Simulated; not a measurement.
Born–Oppenheimer molecular dynamics of a periodic cell of 13 atoms, Th$_{4}$H$_{8}$S (surface ThH2(111), adsorbate S). It goes on from the last frame of an earlier run, with new velocities.

Method: DFT PBE, scalar-relativistic, plane waves, PAW. Settings: accuracy low, cutoff 420 eV, k mesh 2x2x1, fermi-dirac smearing 0.1 eV, no spin polarisation.

```yaml
ensemble: NVT, Langevin thermostat
time_step: 0.5 fs
steps_asked: 250
set_temperature: 1000 K
friction: 0.02 /fs
atoms_held: 1 to 1
seed: 185175
```

Frames 0.5 fs apart, positions in Å, forces in eV/Å.

Velocities at 60.0 fs (Å/ps):

```
Th 0.00 0.00 0.00
H 17.92 -4.24 -6.53
H 15.07 1.24 32.90
Th -2.01 1.75 -0.84
H 3.57 -27.23 16.12
H -54.22 6.04 -9.37
Th 3.00 1.14 1.12
H 1.41 37.92 -7.92
H 5.47 17.20 -28.34
Th -0.58 -1.03 1.49
H 14.88 41.09 82.37
H -9.14 4.93 -38.84
S -2.83 -1.60 -6.77
```

```xyz
13
Lattice="5.7983 0.0000 0.0000 -2.8991 5.8057 0.0000 0.0000 0.0000 17.3956" Properties=species:S:1:pos:R:3:forces:R:3 time_fs=60.0 energy_less_start_eV=0.450 T=869
Th 0.000 0.000 1.000 -0.39 -0.57 1.06
H 0.235 5.540 1.240 0.25 -0.01 -0.03
H -1.335 5.226 2.693 -0.53 0.46 -0.43
Th 0.080 3.444 2.981 0.31 0.21 -0.95
H 1.132 1.885 1.251 0.35 -0.04 0.30
H 4.838 1.982 1.364 -0.39 -0.09 0.03
Th 3.013 1.561 2.880 -0.46 -0.93 -0.76
H 0.979 1.623 3.933 0.65 0.29 0.15
H 5.022 1.699 4.213 -0.80 0.40 0.02
Th 2.977 5.543 4.378 -1.26 -0.84 0.11
H -2.013 3.245 3.847 0.03 1.07 0.54
H 2.165 3.734 1.665 0.08 -0.15 0.15
S -0.409 5.284 5.245 2.15 0.21 -0.19
13
Lattice="5.7983 0.0000 0.0000 -2.8991 5.8057 0.0000 0.0000 0.0000 17.3956" Properties=species:S:1:pos:R:3:forces:R:3 time_fs=60.5 energy_less_start_eV=0.405 T=827
Th 0.000 0.000 1.000 -0.43 -0.59 1.07
H 0.245 5.538 1.236 0.23 0.00 -0.01
H -1.329 5.227 2.708 -0.54 0.48 -0.49
Th 0.080 3.445 2.981 0.27 0.26 -0.97
H 1.134 1.872 1.259 0.36 0.00 0.30
H 4.811 1.984 1.360 -0.30 -0.11 0.01
Th 3.015 1.562 2.881 -0.38 -0.74 -0.66
H 0.980 1.643 3.928 0.63 0.18 0.20
H 5.026 1.709 4.199 -0.80 0.33 0.05
Th 2.977 5.543 4.378 -1.26 -0.73 0.11
H -2.006 3.268 3.889 -0.06 0.84 0.40
H 2.161 3.736 1.647 0.07 -0.17 0.16
S -0.410 5.283 5.242 2.19 0.24 -0.15
13
Lattice="5.7983 0.0000 0.0000 -2.8991 5.8057 0.0000 0.0000 0.0000 17.3956" Properties=species:S:1:pos:R:3:forces:R:3 time_fs=61.0 energy_less_start_eV=0.369 T=821
Th 0.000 0.000 1.000 -0.48 -0.60 1.07
H 0.255 5.534 1.234 0.22 0.03 0.01
H -1.329 5.228 2.721 -0.54 0.49 -0.55
Th 0.079 3.446 2.981 0.22 0.33 -0.99
H 1.135 1.859 1.268 0.37 0.04 0.29
H 4.784 1.984 1.357 -0.21 -0.12 -0.01
Th 3.016 1.562 2.881 -0.32 -0.58 -0.57
H 0.984 1.663 3.922 0.60 0.06 0.26
H 5.029 1.722 4.188 -0.79 0.24 0.08
Th 2.977 5.542 4.379 -1.26 -0.60 0.11
H -2.002 3.293 3.931 -0.12 0.63 0.25
H 2.158 3.736 1.630 0.07 -0.19 0.17
S -0.411 5.282 5.239 2.23 0.27 -0.12
13
Lattice="5.7983 0.0000 0.0000 -2.8991 5.8057 0.0000 0.0000 0.0000 17.3956" Properties=species:S:1:pos:R:3:forces:R:3 time_fs=61.5 energy_less_start_eV=0.345 T=853
Th 0.000 0.000 1.000 -0.53 -0.62 1.07
H 0.266 5.527 1.233 0.20 0.05 0.03
H -1.331 5.230 2.733 -0.52 0.50 -0.60
Th 0.078 3.446 2.980 0.18 0.40 -1.01
H 1.135 1.846 1.277 0.39 0.09 0.29
H 4.756 1.984 1.354 -0.11 -0.13 -0.03
Th 3.017 1.563 2.882 -0.27 -0.44 -0.49
H 0.990 1.684 3.919 0.57 -0.05 0.31
H 5.031 1.740 4.178 -0.77 0.13 0.11
Th 2.976 5.542 4.379 -1.28 -0.46 0.12
H -2.000 3.321 3.973 -0.18 0.43 0.12
H 2.156 3.736 1.615 0.06 -0.20 0.17
S -0.412 5.281 5.237 2.26 0.30 -0.09
13
Lattice="5.7983 0.0000 0.0000 -2.8991 5.8057 0.0000 0.0000 0.0000 17.3956" Properties=species:S:1:pos:R:3:forces:R:3 time_fs=62.0 energy_less_start_eV=0.336 T=830
Th 0.000 0.000 1.000 -0.59 -0.64 1.06
H 0.279 5.521 1.231 0.19 0.07 0.04
H -1.336 5.233 2.743 -0.50 0.50 -0.65
Th 0.076 3.446 2.980 0.14 0.48 -1.03
H 1.133 1.835 1.285 0.41 0.13 0.29
H 4.727 1.982 1.350 -0.02 -0.13 -0.06
Th 3.018 1.563 2.883 -0.24 -0.32 -0.41
H 0.997 1.702 3.917 0.53 -0.14 0.35
H 5.031 1.759 4.170 -0.75 0.01 0.15
Th 2.976 5.542 4.380 -1.32 -0.31 0.14
H -1.997 3.349 4.013 -0.22 0.24 -0.01
H 2.155 3.736 1.602 0.06 -0.22 0.18
S -0.413 5.280 5.234 2.30 0.34 -0.07
13
Lattice="5.7983 0.0000 0.0000 -2.8991 5.8057 0.0000 0.0000 0.0000 17.3956" Properties=species:S:1:pos:R:3:forces:R:3 time_fs=62.5 energy_less_start_eV=0.339 T=883
Th 0.000 0.000 1.000 -0.65 -0.66 1.05
H 0.295 5.515 1.228 0.17 0.10 0.07
H -1.343 5.237 2.752 -0.46 0.49 -0.70
Th 0.075 3.447 2.979 0.10 0.56 -1.05
H 1.131 1.825 1.295 0.42 0.17 0.28
H 4.698 1.979 1.345 0.08 -0.14 -0.08
Th 3.020 1.564 2.884 -0.22 -0.23 -0.34
H 1.004 1.719 3.913 0.49 -0.21 0.40
H 5.027 1.779 4.163 -0.72 -0.11 0.19
Th 2.976 5.541 4.380 -1.37 -0.17 0.18
H -1.994 3.378 4.051 -0.24 0.06 -0.13
H 2.152 3.737 1.588 0.05 -0.24 0.19
S -0.414 5.278 5.231 2.33 0.37 -0.05
13
Lattice="5.7983 0.0000 0.0000 -2.8991 5.8057 0.0000 0.0000 0.0000 17.3956" Properties=species:S:1:pos:R:3:forces:R:3 time_fs=63.0 energy_less_start_eV=0.358 T=958
Th 0.000 0.000 1.000 -0.71 -0.70 1.04
H 0.312 5.510 1.220 0.14 0.12 0.10
H -1.351 5.241 2.762 -0.41 0.48 -0.76
Th 0.074 3.447 2.979 0.07 0.65 -1.07
H 1.130 1.812 1.303 0.44 0.22 0.29
H 4.670 1.978 1.338 0.17 -0.14 -0.11
Th 3.021 1.564 2.885 -0.21 -0.15 -0.28
H 1.012 1.736 3.909 0.45 -0.28 0.44
H 5.021 1.798 4.157 -0.68 -0.21 0.23
Th 2.976 5.540 4.380 -1.42 -0.02 0.22
H -1.992 3.409 4.091 -0.25 -0.13 -0.25
H 2.147 3.736 1.574 0.05 -0.24 0.19
S -0.415 5.276 5.229 2.36 0.41 -0.03
13
Lattice="5.7983 0.0000 0.0000 -2.8991 5.8057 0.0000 0.0000 0.0000 17.3956" Properties=species:S:1:pos:R:3:forces:R:3 time_fs=63.5 energy_less_start_eV=0.394 T=923
Th 0.000 0.000 1.000 -0.78 -0.74 1.02
H 0.330 5.504 1.212 0.12 0.14 0.13
H -1.360 5.246 2.772 -0.36 0.46 -0.82
Th 0.073 3.447 2.978 0.03 0.74 -1.09
H 1.132 1.797 1.311 0.46 0.27 0.29
H 4.642 1.976 1.330 0.27 -0.14 -0.13
Th 3.023 1.565 2.886 -0.20 -0.08 -0.24
H 1.021 1.751 3.902 0.40 -0.35 0.49
H 5.014 1.817 4.152 -0.64 -0.31 0.27
Th 2.976 5.540 4.380 -1.49 0.13 0.28
H -1.991 3.444 4.130 -0.24 -0.32 -0.37
H 2.140 3.732 1.559 0.06 -0.24 0.19
S -0.415 5.274 5.226 2.39 0.44 -0.01
13
Lattice="5.7983 0.0000 0.0000 -2.8991 5.8057 0.0000 0.0000 0.0000 17.3956" Properties=species:S:1:pos:R:3:forces:R:3 time_fs=64.0 energy_less_start_eV=0.444 T=888
Th 0.000 0.000 1.000 -0.85 -0.78 1.01
H 0.344 5.500 1.205 0.10 0.16 0.15
H -1.369 5.250 2.781 -0.31 0.44 -0.88
Th 0.071 3.447 2.978 0.00 0.82 -1.11
H 1.135 1.784 1.319 0.47 0.31 0.29
H 4.613 1.975 1.321 0.36 -0.14 -0.16
Th 3.024 1.565 2.887 -0.21 -0.04 -0.20
H 1.031 1.762 3.895 0.34 -0.39 0.53
H 5.007 1.835 4.149 -0.61 -0.40 0.31
Th 2.975 5.539 4.380 -1.57 0.29 0.34
H -1.993 3.481 4.165 -0.20 -0.53 -0.47
H 2.132 3.726 1.544 0.06 -0.23 0.19
S -0.415 5.273 5.225 2.42 0.48 0.01
13
Lattice="5.7983 0.0000 0.0000 -2.8991 5.8057 0.0000 0.0000 0.0000 17.3956" Properties=species:S:1:pos:R:3:forces:R:3 time_fs=64.5 energy_less_start_eV=0.507 T=828
Th 0.000 0.000 1.000 -0.91 -0.82 1.00
H 0.359 5.496 1.200 0.08 0.18 0.17
H -1.379 5.253 2.790 -0.26 0.42 -0.94
Th 0.070 3.448 2.978 -0.01 0.89 -1.12
H 1.140 1.771 1.326 0.47 0.33 0.28
H 4.584 1.974 1.314 0.46 -0.14 -0.20
Th 3.025 1.565 2.888 -0.21 -0.01 -0.18
H 1.045 1.769 3.890 0.25 -0.40 0.56
H 4.999 1.856 4.148 -0.58 -0.49 0.35
Th 2.975 5.539 4.380 -1.66 0.47 0.42
H -1.994 3.518 4.198 -0.16 -0.73 -0.56
H 2.123 3.717 1.530 0.08 -0.20 0.19
S -0.415 5.271 5.223 2.45 0.51 0.02
13
Lattice="5.7983 0.0000 0.0000 -2.8991 5.8057 0.0000 0.0000 0.0000 17.3956" Properties=species:S:1:pos:R:3:forces:R:3 time_fs=65.0 energy_less_start_eV=0.578 T=848
Th 0.000 0.000 1.000 -0.97 -0.85 1.00
H 0.374 5.494 1.195 0.06 0.19 0.19
H -1.392 5.257 2.797 -0.19 0.39 -0.99
Th 0.069 3.448 2.977 0.00 0.96 -1.13
H 1.147 1.760 1.333 0.46 0.35 0.28
H 4.554 1.973 1.306 0.57 -0.14 -0.24
Th 3.027 1.566 2.889 -0.21 0.00 -0.15
H 1.061 1.775 3.887 0.15 -0.39 0.58
H 4.991 1.878 4.146 -0.55 -0.58 0.39
Th 2.974 5.539 4.380 -1.76 0.65 0.50
H -1.994 3.553 4.230 -0.12 -0.92 -0.64
H 2.115 3.710 1.515 0.08 -0.18 0.19
S -0.415 5.269 5.221 2.47 0.53 0.03
13
Lattice="5.7983 0.0000 0.0000 -2.8991 5.8057 0.0000 0.0000 0.0000 17.3956" Properties=species:S:1:pos:R:3:forces:R:3 time_fs=65.5 energy_less_start_eV=0.657 T=785
Th 0.000 0.000 1.000 -1.02 -0.87 0.99
H 0.387 5.493 1.194 0.04 0.19 0.21
H -1.406 5.263 2.799 -0.12 0.36 -1.03
Th 0.068 3.447 2.977 0.01 1.04 -1.15
H 1.157 1.749 1.341 0.45 0.36 0.27
H 4.524 1.971 1.299 0.67 -0.14 -0.29
Th 3.028 1.566 2.889 -0.22 0.00 -0.13
H 1.075 1.781 3.886 0.06 -0.39 0.61
H 4.985 1.900 4.145 -0.53 -0.68 0.44
Th 2.974 5.538 4.381 -1.86 0.84 0.57
H -1.996 3.587 4.259 -0.05 -1.12 -0.71
H 2.108 3.701 1.502 0.09 -0.15 0.19
S -0.414 5.268 5.219 2.49 0.56 0.03
```

Of the whole run (125 fs, mean temperature of the second half 888 K): The mean temperature of the second half is 11 % below the set value. A run of 0.12 ps of so small a system gives no equilibrium averages. Limits of this set-up: coarse k mesh, thin slab, slab without dipole correction, low accuracy level.

The run took 19 min on 1 thread of Arm Neoverse V2, on a shared host, peak memory 0.74 GiB.
